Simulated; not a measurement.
# MgNi3Se4: the cost of one run

Program: an electronic-structure code. Level of theory: DFT PBE, scalar-relativistic, plane waves, PAW. These are calculated values, not measurements.

### 1 The system as given

It takes space group P4/mmm (No. 123, tetragonal). The conventional cell has a = 3.840 Å, b = 3.840 Å, c = 10.861 Å, α = 90.00°, β = 90.00°, γ = 90.00°. Mg (site symmetry 4/mmm) has 6 Se at 2.72 Å as nearest neighbours. Ni (site symmetry 4mm) has 6 Se at 2.72 Å as nearest neighbours. Around Ni (site symmetry 4/mmm) lie 6 Se at 2.72 Å. Se (site symmetry 4mm) has 1 Mg at 2.72 Å and 5 Ni at 2.72 Å as nearest neighbours. Se (site symmetry 4/mmm) is surrounded by 6 Ni at 2.72 Å. Se (site symmetry 4/mmm) is surrounded by 2 Ni at 2.72 Å and 4 Mg at 2.72 Å.

As a file:

```xyz
8
Lattice="3.8401 0.0000 0.0000 0.0000 3.8401 0.0000 0.0000 0.0000 10.8614" Properties=species:S:1:pos:R:3 pbc="T T T"
Mg    0.0000    0.0000    0.0000
Ni    1.9201    1.9201    2.7154
Ni    0.0000    0.0000    5.4307
Ni    1.9201    1.9201    8.1461
Se    0.0000    0.0000    2.7154
Se    1.9201    1.9201    5.4307
Se    0.0000    0.0000    8.1461
Se    1.9201    1.9201    0.0000
```

The start is an ordering of an alloy on its end members' structure types: elements ordered on the sites of the MgSe type, Ni/Mg on Mg (P4/mmm, No. 123).

### 2 The guess as it stands, on a coarse mesh

input.yaml

```yaml
crystal:
  lattice:
    - [3.84010175, 0.0, 0.0]
    - [0.0, 3.84010175, 0.0]
    - [0.0, 0.0, 10.86144794]
  atoms:
    - { symbol: Mg, position: [0.0, 0.0, 0.0] }
    - { symbol: Ni, position: [0.5, 0.5, 0.25], spin: 2.0 }
    - { symbol: Ni, position: [0.0, 0.0, 0.5], spin: 2.0 }
    - { symbol: Ni, position: [0.5, 0.5, 0.75], spin: 2.0 }
    - { symbol: Se, position: [0.0, 0.0, 0.25] }
    - { symbol: Se, position: [0.5, 0.5, 0.5] }
    - { symbol: Se, position: [0.0, 0.0, 0.75] }
    - { symbol: Se, position: [0.5, 0.5, 0.0] }
basis:
  ecutwfc: 420
kpoints:
  mp_grid: { grid: [4, 4, 2] }
hamiltonian:
  xc: pbe
scf:
  occupations: { method: gaussian, width: 0.1 }
  lower_state_search: "off"
output:
  forces: true
  stress: true
  eigenvalues: true
  populations: true
magnetization:
  spin_polarized: true
```

The run is started by

```console
$ dft run input.yaml --threads 1 --pin off --max-ram 2560MiB --backend cpu --events-out ev --progress --plain --runs-dir out
```

What time and memory should one allow on 1 thread of Intel Xeon at 2.50GHz (Skylake/Cascade Lake), shared host?

About 96 s, with a peak of 0.64 GiB.
